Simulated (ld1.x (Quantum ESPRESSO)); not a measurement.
# How the rcutus of the f waves shapes an ultrasoft potential for No, part 2 of 2

One potential is built and tested. Then the rcutus of the f waves is changed, to learn what it costs or gains.

ld1.x (Quantum ESPRESSO) 7.5; first potential PBE, fully relativistic. Earlier steps stand in the parts before.

### Step 4. Logarithmic derivatives

Taken from the files of the generation run. The phase is arctan(r·u′/u) with u = r·R, unwrapped, with energies in Ry. A pole is an energy at which the radial function vanishes at the test radius. The pseudo phase is shifted by a multiple of π to meet the all-electron one at the reference energy. Levels narrower than the energy grid can be missing from the poles. n/a: a narrow level or a reset projector energy made the automatic matching unsafe. Left out: p3/2, where the overlap operator is not positive , so their phases aren't trusted. The last column is the largest difference on the grid between −1 and +1 Ry.

| channel | radius (bohr) | reference (Ry) | poles AE | poles PS | window around the reference with phases within 0.05 rad (Ry) | largest difference near zero (rad) |
| --- | --- | --- | --- | --- | --- | --- |
| s | 3.34 | -0.30 | 1.02 | 1.02 | n/a | n/a |
| p1/2 | 3.34 | -0.09 | -2.82, 1.89 | -2.82, 1.71 | below 2.3 | 0.016 |
| d3/2 | 3.34 | 0.05 | 0.55, 4.70 | 0.63, 4.63 | not even at the reference energy | 0.220 |
| d5/2 | 3.34 | 0.05 | 0.68, 4.93 | 0.63, 4.63 | not even at the reference energy | 0.141 |
| f5/2 | 3.34 | -0.51 | -0.49, 3.02 | -0.49, 3.02 | the whole range | 0.001 |
| f7/2 | 3.34 | -0.34 | -0.32, 3.08 | -0.32, 3.08 | the whole range | 0.001 |

Phases (rad) along the scan:

| E (Ry) | d3/2 AE | d3/2 PS | s AE | s PS |
| --- | --- | --- | --- | --- |
| -7.00 | 1.457 | 1.457 | 1.452 | 1.452 |
| -6.48 | 1.453 | 1.453 | 1.447 | 1.447 |
| -5.96 | 1.448 | 1.448 | 1.440 | 1.440 |
| -5.44 | 1.442 | 1.442 | 1.433 | 1.433 |
| -4.92 | 1.435 | 1.435 | 1.422 | 1.422 |
| -4.40 | 1.427 | 1.427 | -1.722 | -1.722 |
| -3.88 | 1.418 | 1.418 | -1.736 | -1.736 |
| -3.36 | 1.406 | 1.406 | -1.752 | -1.752 |
| -2.84 | 1.391 | 1.391 | -1.774 | -1.774 |
| -2.32 | 1.371 | 1.371 | -1.804 | -1.804 |
| -1.80 | 1.342 | 1.342 | -1.852 | -1.852 |
| -1.28 | 1.293 | 1.294 | -1.947 | -1.947 |
| -0.76 | 1.187 | 1.192 | -2.223 | -2.223 |
| -0.24 | 0.661 | 0.735 | -3.640 | -3.640 |
| 0.28 | -1.379 | -1.309 | -4.484 | -4.484 |
| 0.80 | -1.665 | -1.636 | -4.669 | -4.669 |
| 1.32 | -1.826 | -1.793 | -4.759 | -4.760 |
| 1.84 | -2.136 | -2.059 | -4.832 | -4.833 |
| 2.36 | -3.498 | -3.287 | -4.921 | -4.923 |
| 2.88 | -4.359 | -4.335 | -5.091 | -5.099 |
| 3.40 | -4.553 | -4.551 | -5.738 | -5.796 |
| 3.92 | -4.639 | -4.641 | -7.223 | -7.261 |
| 4.44 | -4.691 | -4.696 | -7.591 | -7.604 |
| 4.96 | -4.732 | -4.740 | -7.710 | -7.718 |

### Step 5. Plane-wave convergence, by spherical Bessel functions

A separate test, outside the generator: the pseudo-atom's Hamiltonian at the reference potential is diagonalised in spherical Bessel functions j_l(qr) that vanish at 20 bohr, with q² up to the cutoff.

No cutoffs are read. The overlap operator is not positive in p3/2 (lowest eigenvalue -2.083), so the test is not defined there. The ghost test is not conclusive.

### Step 6. Now with rcutus of the f waves (bohr) = 1.46

File No.in:

```
 &input
   title='No', zed=102., rel=2, dft='PBE', iswitch=3,
   config='[Rn] 5f14 6d-2 7s2 7p0', rel_dist='average',
   nld=7, rlderiv=3.35, eminld=-7.0, emaxld=5.0, deld=0.02
 /
 &inputp
   pseudotype=3, tm=.true., lloc=2,
   nlcc=.false.,
   which_augfun='PSQ', rmatch_augfun=1.35,
   file_pseudopw='No.UPF', file_wfcaegen='ae.wfc', file_wfcncgen='nc.wfc', file_beta='beta', file_chi='chi', file_wfcusgen='us.wfc'
 /
7
6S  1  0   2.00   0.00  1.55  2.10  0.0
7S  2  0   2.00   0.00  1.55  2.10  0.0
6P  2  1   6.00   0.00  2.70  3.10  0.0
7P  3  1   0.00   0.00  2.70  3.10  0.0
5F  4  3  14.00   0.00  1.20  1.46  0.0
5F  4  3   0.00   4.20  1.20  1.46  0.0
6D  3  2  -2.00   0.05  2.75  2.75  0.0
 &test
   configts(1)='5f14 6s2 6p6 7s2 7p0'
 /
```

Started as:

```console
$ ld1.x < No.in > No.out
```

Output in No.out (without the banner and most projector matrices):

```text
     Program LD1 v.7.5
 classical turning point too close to mesh           7           0          -1
 classical turning point too close to mesh           7           1           1
 classical turning point too close to mesh           7           1          -2
 state nlj           5           3   2.5000000000000000       not converged
 state nlj           5           3   3.5000000000000000       not converged
 state nlj           6           1   1.5000000000000000       not converged
 state nlj           5           3   2.5000000000000000       not converged
 state nlj           5           3   3.5000000000000000       not converged
 state nlj           7           0  0.50000000000000000       not converged
 state nlj           7           1  0.50000000000000000       not converged
 state nlj           7           1   1.5000000000000000       not converged
 classical turning point too close to mesh           7           1          -2
     [... all-electron run as in step 2 ...]


     --------------------- Generating US pseudopotential ---------------------

      Generating local pot.: lloc=2, j= 1.50, matching radius rcloc =   2.7500

      Generating local pot.: lloc=2, j= 2.50, matching radius rcloc =   2.7500

     Fully relativistic calculation: |psi|^2

     Wfc 6S LC norm =  0.99956261 SC norm =  0.00043739 missing  0.00000000

     Wfc 7S LC norm =  0.99996217 SC norm =  0.00003618 missing  0.00000164

     Wfc 6P LC norm =  0.99965351 SC norm =  0.00034649 missing  0.00000001

     Wfc 6P LC norm =  0.99977444 SC norm =  0.00022542 missing  0.00000014

     Wfc 7P LC norm =  0.99998346 SC norm =  0.00001633 missing  0.00000021

     Wfc 7P LC norm =  0.99998965 SC norm =  0.00000866 missing  0.00000169

     Wfc 5F LC norm =  0.99941786 SC norm =  0.00058213 missing  0.00000000

     Wfc 5F LC norm =  0.99945439 SC norm =  0.00054550 missing  0.00000011
      Wfc-us  6S rcutus= 2.117  Estimated cut-off energy=    12.70 Ry
      Wfc-us  7S rcutus= 2.117  Estimated cut-off energy=    25.62 Ry
      Wfc-us  6P rcutus= 3.080  Estimated cut-off energy=     9.63 Ry
      Wfc-us  6P rcutus= 3.080  Estimated cut-off energy=     9.22 Ry
      Wfc-us  7P rcutus= 3.080  Estimated cut-off energy=     7.40 Ry
      Wfc-us  7P rcutus= 3.080  Estimated cut-off energy=    17.28 Ry
      Wfc-us  5F rcutus= 1.455  Estimated cut-off energy=    75.47 Ry
      Wfc-us  5F rcutus= 1.455  Estimated cut-off energy=    75.23 Ry
      Wfc-us  5F rcutus= 1.455  Estimated cut-off energy=   129.08 Ry
      Wfc-us  5F rcutus= 1.455  Estimated cut-off energy=   128.22 Ry

      Problem with multipole  3  1:  9  3 l3=  2      0.0000116

     Q pseudized with Bessel functions
     Expected ecutrho=     326.5110 due to l1=  3   l2=  3

     ------------------- End of pseudopotential generation -------------------

 classical turning point too close to mesh           7           0          -1
 classical turning point too close to mesh           7           1           1
 classical turning point too close to mesh           7           1          -2
 state nlj           5           3   2.5000000000000000       not converged
 state nlj           5           3   3.5000000000000000       not converged
 state nlj           6           1   1.5000000000000000       not converged
 state nlj           5           3   2.5000000000000000       not converged
 state nlj           5           3   3.5000000000000000       not converged
 state nlj           7           0  0.50000000000000000       not converged
 state nlj           7           1  0.50000000000000000       not converged
 state nlj           7           1   1.5000000000000000       not converged
 classical turning point too close to mesh           7           1          -2
     [... all-electron run as in step 2 ...]


     Computing logarithmic derivative in   3.34109

       Warning: n=3, l=1 expected 1 nodes, found 0
       Setting wfc to zero for this iteration
       (This warning will only be printed once per wavefunction)

       Zero norm: self consistency problem; state:  7 (l=  1, j=0.5)
     Computing logarithmic derivative in   3.34109
     Computing the partial wave expansion
     R is outside the sphere for l=    0 j= 0.50
     R is outside the sphere for l=    0 j= 0.50
     R is outside the sphere for l=    1 j= 0.50
     R is outside the sphere for l=    1 j= 0.50
     R is outside the sphere for l=    1 j= 1.50
     R is outside the sphere for l=    1 j= 1.50
       no projector for channel:   2
       no projector for channel:   2
     R is outside the sphere for l=    3 j= 2.50
     R is outside the sphere for l=    3 j= 2.50
     R is outside the sphere for l=    3 j= 3.50
     R is outside the sphere for l=    3 j= 3.50

     ---------------------- Testing the pseudopotential ----------------------

     No
     dirac relativistic calculation

     atomic number is102.00   valence charge is 24.00
     dft =PBE   lsd =0 sic =0 latt =0  beta=0.20 tr2=1.0E-14
     mesh =1299 r(mesh) =  99.48702 xmin = -7.00 dx = 0.01250

     n l  j  nl             e AE (Ry)       e PS (Ry)    De AE-PS (Ry)
     4 3 2.5 5F   1( 6.00)       -0.50820       -0.50820        0.00000
     4 3 3.5 5F   1( 8.00)       -0.33704       -0.33704        0.00000
     1 0 0.5 6S   1( 2.00)       -4.67333       -4.67333        0.00000
     2 1 0.5 6P   1( 2.00)       -2.83703       -2.83703        0.00000
     2 1 1.5 6P   1( 4.00)       -1.62430       -1.62431        0.00000
     2 0 0.5 7S   1( 2.00)       -0.30497       -0.30497        0.00000
     3 1 0.5 7P   1( 0.00)       -0.09337       -0.09337        0.00000
     3 1 1.5 7P   1( 0.00)       -0.04914       -0.04914       -0.00000

     eps = 1.4E-16  iter =  4

     Etot =  -73624.164278 Ry,  -36812.082139 Ha,-1001707.785598 eV
     Etotps =  -413.872998 Ry,    -206.936499 Ha,   -5631.028997 eV

     Ekin =     118.823262 Ry,      59.411631 Ha,    1616.672835 eV
     Encl =    -847.986926 Ry,    -423.993463 Ha,  -11537.449885 eV
     Ehrt =     397.109739 Ry,     198.554870 Ha,    5402.953249 eV
     Ecxc =     -36.214048 Ry,     -18.107024 Ha,    -492.717222 eV
     Epseu=     -45.605025 Ry,     -22.802512 Ha,    -620.487973 eV

     ---------------------- End of pseudopotential test ----------------------
```

It took 2.5 s on 1 thread, shared host. (Generation and the later configuration tests together.)

The new file went through the configuration test as well (its log is not shown).

5 tests gave no usable energy difference (5f13 6s2 6p6 7s0 7p0; 5f14 6s2 6p6 7s0 7p1; 5f13 6s2 6p6 7s2 7p0; 5f14 6s2 6p6 7s1.5 7p0; others); the test run stopped with "negative rho".

Energies count from the reference configuration 5f14 6s2 6p6 7s2 7p0; the error is all-electron less pseudo.

| valence configuration | charge | ΔE all-electron (eV) | error AE − PS (meV) |
| --- | --- | --- | --- |
| 5f14 6s2 6p6 7s1 7p0 | +1 | 6.912 | -0.9 |
| 5f14 6s2 6p6 7s0 7p0 | +2 | 19.873 | -9.1 |

Against the first potential, the largest error in the tests that it solved is -9.1 meV (5f14 6s2 6p6 7s0 7p0) and the overlap operator is still not positive definite.

### Step 7. Comparison

This closing draws on all 2 parts.

No cutoffs could be read for these potentials. Test errors are all-electron less pseudo. 

| rcutus of the f waves (bohr) | outcome | bound ghosts | largest test error (meV) | phase difference near zero (rad) | lowest overlap eigenvalue (Bessel basis) |
| --- | --- | --- | --- | --- | --- |
| 1.36 (first) | generated, overlap not positive | not determined | -9.1 (5 tests unsolved) | 0.220 | -2.083 |
| 1.46 | generated, overlap not positive | not determined | -9.1 (5 tests unsolved) | 0.220 | -2.083 |

In words: The overlap operator is not positive at every value.

The first potential by itself. The overlap operator is not positive definite in p3/2, so a plane-wave run would break down once the basis is large enough. The worst unpolarised test, 5f14 6s2 6p6 7s0 7p0, is off by 9.1 meV on 19.9 eV; by total energies transferability rates as good where solved. The test run broke off, so later configurations gave nothing; the verdict rests on few tests.
